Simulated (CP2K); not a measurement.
# Si2H3OF (SMILES F[Si]O[SiH3]): revPBE-D3(BJ)/TZV2P-MOLOPT-PBE-GTH (core potential)

Aim: the energy change on altering one bond length of Si2H3OF at revPBE-D3(BJ)/TZV2P-MOLOPT-PBE-GTH (core potential), from 2 runs. 

The results are computed with CP2K 2026.2.

### Step 1. The molecule

Si2H3OF: 7 atoms, total charge 0, spin state singlet. SMILES: `F[Si]O[SiH3]`. The shape is that of a PBE0-D4/def2-TZVP optimisation. This is one conformer, not always the lowest.

Bond lengths: F1–Si2 1.617 Å, Si2–O3 1.630 Å, O3–Si4 1.657 Å, Si4–H5 1.482 Å, Si4–H6 1.483 Å, Si4–H7 1.483 Å. Angles: F1–Si2–O3 101.9°, Si2–O3–Si4 146.4°, O3–Si4–H5 107.7°, O3–Si4–H6 109.7°, O3–Si4–H7 109.7°, H5–Si4–H6 109.9°, H5–Si4–H7 109.9°, H6–Si4–H7 109.9°.

### Step 2. A single-point energy at revPBE-D3(BJ)/TZV2P-MOLOPT-PBE-GTH (core potential)

mol.inp reads:

```
&GLOBAL
 PROJECT_NAME mol
 RUN_TYPE ENERGY
 PRINT_LEVEL MEDIUM
&END GLOBAL

&FORCE_EVAL
 METHOD QUICKSTEP
 &DFT
  BASIS_SET_FILE_NAME BASIS_MOLOPT_UZH
  POTENTIAL_FILE_NAME POTENTIAL_UZH
  &QS
   METHOD GPW
   EPS_DEFAULT 1.0E-10
  &END QS
  ! real-space grids
  &MGRID
   CUTOFF 400
   REL_CUTOFF 50
   NGRIDS 4
  &END MGRID
  ! isolated system
  &POISSON
   PERIODIC NONE
   POISSON_SOLVER MULTIPOLE
  &END POISSON
  &SCF
   SCF_GUESS ATOMIC
   EPS_SCF 1.0E-06
   MAX_SCF 80
   ADDED_MOS 3
   &DIAGONALIZATION
    ALGORITHM STANDARD
   &END DIAGONALIZATION
   &MIXING
    METHOD BROYDEN_MIXING
    ALPHA 0.2
    NBUFFER 4
   &END MIXING
  &END SCF
  &XC
   &XC_FUNCTIONAL
    &PBE
     PARAMETRIZATION REVPBE
    &END PBE
   &END XC_FUNCTIONAL
   &VDW_POTENTIAL
    POTENTIAL_TYPE PAIR_POTENTIAL
    &PAIR_POTENTIAL
     TYPE DFTD3(BJ)
     PARAMETER_FILE_NAME dftd3.dat
     REFERENCE_FUNCTIONAL revPBE
     R_CUTOFF 15
    &END PAIR_POTENTIAL
   &END VDW_POTENTIAL
  &END XC
  ! extra output
  &PRINT
   &MOMENTS
    PERIODIC F
    REFERENCE COM
    MAX_MOMENT 1
   &END MOMENTS
   &MO ON
    ENERGIES T
    OCCUPATION_NUMBERS T
    NDIGITS 6
    &EACH
     QS_SCF 0
    &END EACH
    ADD_LAST NUMERIC
   &END MO
   &HIRSHFELD OFF
   &END HIRSHFELD
  &END PRINT
 &END DFT
 ! structure
 &SUBSYS
  ! vacuum box
  &CELL
   ABC 9.1 10.7 10.2
   PERIODIC NONE
  &END CELL
  &COORD
   UNIT bohr
   F      1.2081019    -3.4572539     3.0400024
   Si    -0.8101256    -4.0922019     0.8343141
   O     -1.0172396    -1.3917833    -0.6323024
   Si    -0.0483770     1.5818897    -0.7685516
   H     -1.3324459     2.7981175    -2.9394690
   H     -0.7288674     2.9060208     1.6062672
   H      2.7287645     1.6550221    -1.1400718
  &END COORD
  &TOPOLOGY
   &CENTER_COORDINATES
   &END CENTER_COORDINATES
  &END TOPOLOGY
  &KIND F
   BASIS_SET TZV2P-MOLOPT-PBE-GTH-q7
   POTENTIAL GTH-PBE-q7
  &END KIND
  &KIND Si
   BASIS_SET TZV2P-MOLOPT-PBE-GTH-q4
   POTENTIAL GTH-PBE-q4
  &END KIND
  &KIND O
   BASIS_SET TZV2P-MOLOPT-PBE-GTH-q6
   POTENTIAL GTH-PBE-q6
  &END KIND
  &KIND H
   BASIS_SET TZV2P-MOLOPT-PBE-GTH-q1
   POTENTIAL GTH-PBE-q1
  &END KIND
 &END SUBSYS
&END FORCE_EVAL
```

Run with:

```sh
OMP_NUM_THREADS=1 cp2k.psmp mol.inp > mol.out
```

Output:

```text
CP2K| version string:                                       CP2K version 2026.2
[...]
 GLOBAL| Method name                                                        CP2K
[...]
 GLOBAL| Run type                                                         ENERGY
[...]
 DFT| Spin restricted Kohn-Sham (RKS) calculation                            RKS
 DFT| Multiplicity                                                             1
[...]
 DFT| Charge                                                                   0
[...]
 FUNCTIONAL| PBE:
[...]
 QS| Method:                                                                 GPW
[...]
 QS| Density cutoff [a.u.]:                                                200.0
[...]
 QS| Relative density cutoff [a.u.]:                                        25.0
[...]
                             - Atoms:                                          7
[...]
                             - Spherical basis functions:                    158
[...]
 Number of electrons:                                                         24
[...]
     1 NoMix/Diag. 0.20E+00    2.0     0.71581906       -49.6871547203 -4.97E+01
[...]
    27 Broy./Diag. 0.20E+00    2.5     0.00000044       -50.0567035601  1.26E-07
  *** SCF run converged in    27 steps ***
[...]
  Overlap energy of the core charge distribution:               0.00000004444759
  Self energy of the core charge distribution:               -130.63065101840976
  Core Hamiltonian energy:                                     36.05856932764718
  Hartree energy:                                              56.26437553338761
  Exchange-correlation energy:                                -11.73673886661253
  Dispersion energy:                                           -0.01225858051247
  Total energy:                                               -50.05670356005236
[...]
                     Mulliken Population Analysis
 #  Atom  Element  Kind  Atomic population                           Net charge
       1     F        1          7.347503                             -0.347503
       2     Si       2          3.395031                              0.604969
       3     O        3          6.554810                             -0.554810
       4     Si       2          3.461440                              0.538560
       5     H        4          1.079775                             -0.079775
       6     H        4          1.080263                             -0.080263
       7     H        4          1.081178                             -0.081178
 # Total charge                             24.000000                 -0.000000
[...]
  Dipole moment [Debye]
    X= -0.2310688E+00 Y=  0.7922507E+00 Z= -0.6177941E+00  Total=      1.0308848
 ENERGY| Total FORCE_EVAL ( QS ) energy [hartree]            -50.056703560052362
[...]
```

Wall time 69 s (1 thread of Arm Neoverse N1, shared host); peak memory 1.2 GiB.

### Step 3. The distorted shape

molecule.inp reads:

```
&GLOBAL
  PROJECT_NAME molecule
  RUN_TYPE ENERGY
  PRINT_LEVEL MEDIUM
&END GLOBAL

&FORCE_EVAL
  METHOD QS
  &DFT
    BASIS_SET_FILE_NAME BASIS_MOLOPT_UZH
    POTENTIAL_FILE_NAME POTENTIAL_UZH
    &QS
      METHOD GPW
      EPS_DEFAULT 1.0E-10
    &END QS
    &MGRID
      CUTOFF 400
      REL_CUTOFF 50
      NGRIDS 4
    &END MGRID
    &POISSON
      PERIODIC NONE
      POISSON_SOLVER MULTIPOLE
    &END POISSON
    &SCF
      SCF_GUESS ATOMIC
      EPS_SCF 1.0E-06
      MAX_SCF 100
      ADDED_MOS 5
      &DIAGONALIZATION
        ALGORITHM STANDARD
      &END DIAGONALIZATION
      &MIXING
        METHOD PULAY_MIXING
        ALPHA 0.4
        NBUFFER 4
      &END MIXING
    &END SCF
    &XC
      &XC_FUNCTIONAL
        &PBE
          PARAMETRIZATION REVPBE
        &END PBE
      &END XC_FUNCTIONAL
      &VDW_POTENTIAL
        POTENTIAL_TYPE PAIR_POTENTIAL
        &PAIR_POTENTIAL
          TYPE DFTD3(BJ)
          PARAMETER_FILE_NAME dftd3.dat
          REFERENCE_FUNCTIONAL revPBE
          R_CUTOFF 15
        &END PAIR_POTENTIAL
      &END VDW_POTENTIAL
    &END XC
    &PRINT
      &MOMENTS
        PERIODIC F
        REFERENCE COM
        MAX_MOMENT 1
      &END MOMENTS
      &MO ON
        ENERGIES T
        OCCUPATION_NUMBERS T
        NDIGITS 6
        &EACH
          QS_SCF 0
        &END EACH
        ADD_LAST NUMERIC
      &END MO
      &HIRSHFELD OFF
      &END HIRSHFELD
    &END PRINT
  &END DFT
  &SUBSYS
    &CELL
      ABC 9.1 10.7 10.7
      PERIODIC NONE
    &END CELL
    &COORD
      F      5.353883     4.002360     7.223918
      Si     3.751850     3.498350     5.473082
      O      3.642250     4.927350     4.696982
      Si     4.154950     6.500950     4.624882
      H      3.475450     7.144550     3.476082
      H      3.794850     7.201650     5.881582
      H      5.624550     6.539650     4.428282
    &END COORD
    &KIND F
      BASIS_SET TZV2P-MOLOPT-PBE-GTH-q7
      POTENTIAL GTH-PBE-q7
    &END KIND
    &KIND Si
      BASIS_SET TZV2P-MOLOPT-PBE-GTH-q4
      POTENTIAL GTH-PBE-q4
    &END KIND
    &KIND O
      BASIS_SET TZV2P-MOLOPT-PBE-GTH-q6
      POTENTIAL GTH-PBE-q6
    &END KIND
    &KIND H
      BASIS_SET TZV2P-MOLOPT-PBE-GTH-q1
      POTENTIAL GTH-PBE-q1
    &END KIND
  &END SUBSYS
&END FORCE_EVAL
```

Run with:

```sh
OMP_NUM_THREADS=1 cp2k.psmp -i molecule.inp -o molecule.out
```

Output, cut to the lines that bear on the results:

```text
CP2K| version string:                                       CP2K version 2026.2
[...]
 GLOBAL| Method name                                                        CP2K
[...]
 GLOBAL| Run type                                                         ENERGY
[...]
 DFT| Spin restricted Kohn-Sham (RKS) calculation                            RKS
 DFT| Multiplicity                                                             1
[...]
 DFT| Charge                                                                   0
[...]
 FUNCTIONAL| PBE:
[...]
 QS| Method:                                                                 GPW
[...]
 QS| Density cutoff [a.u.]:                                                200.0
[...]
 QS| Relative density cutoff [a.u.]:                                        25.0
[...]
                             - Atoms:                                          7
[...]
                             - Spherical basis functions:                    158
[...]
 Number of electrons:                                                         24
[...]
     1 NoMix/Diag. 0.40E+00    2.4     0.71940808       -49.5174739196 -4.95E+01
[...]
    23 Pulay/Diag. 0.40E+00    2.9     0.00000043       -49.9716830268  5.00E-07
  *** SCF run converged in    23 steps ***
[...]
  Overlap energy of the core charge distribution:               0.00000004050105
  Self energy of the core charge distribution:               -130.63065101840976
  Core Hamiltonian energy:                                     35.62959286579827
  Hartree energy:                                              56.64271757479302
  Exchange-correlation energy:                                -11.60094726888899
  Dispersion energy:                                           -0.01239522057859
  Total energy:                                               -49.97168302678501
[...]
                     Mulliken Population Analysis
 #  Atom  Element  Kind  Atomic population                           Net charge
       1     F        1          7.599003                             -0.599003
       2     Si       2          3.226707                              0.773293
       3     O        3          6.515177                             -0.515177
[...]
  Dipole moment [Debye]
    X= -0.3009245E+01 Y=  0.4048142E+00 Z= -0.3834661E+01  Total=      4.8912219
 ENERGY| Total FORCE_EVAL ( QS ) energy [hartree]            -49.971683026785009
[...]
```

Wall time 66 s (1 thread of Arm Neoverse N1, shared host); peak memory 1.2 GiB.

### Step 4. Results

At revPBE-D3(BJ)/TZV2P-MOLOPT-PBE-GTH (core potential):

| quantity | value |
| --- | --- |
| first shape: total energy | -50.05670 Eh |
| first shape: dipole moment | 1.03 D |
| first shape: HOMO energy | -6.64 eV |
| first shape: LUMO energy | -2.52 eV |
| first shape: HOMO–LUMO gap | 4.12 eV |
| first shape: dispersion energy | -32.18 kJ/mol |
| distorted shape: total energy | -49.97168 Eh |
| distorted shape: dipole moment | 4.89 D |
| distorted shape: HOMO energy | -6.27 eV |
| distorted shape: LUMO energy | -3.79 eV |
| distorted shape: HOMO–LUMO gap | 2.48 eV |
| distorted shape: dispersion energy | -32.54 kJ/mol |
| energy change with the F1–Si2 bond stretched from 1.617 to 2.426 Å | 2.314 eV |

**Reading.** With the F1–Si2 bond stretched from 1.617 to 2.426 Å the energy rises by 2.31 eV (53 kcal/mol). The first shape isn't relaxed at this level, so the change isn't measured from a minimum. A restricted reference can't describe the breaking bond well at this length.
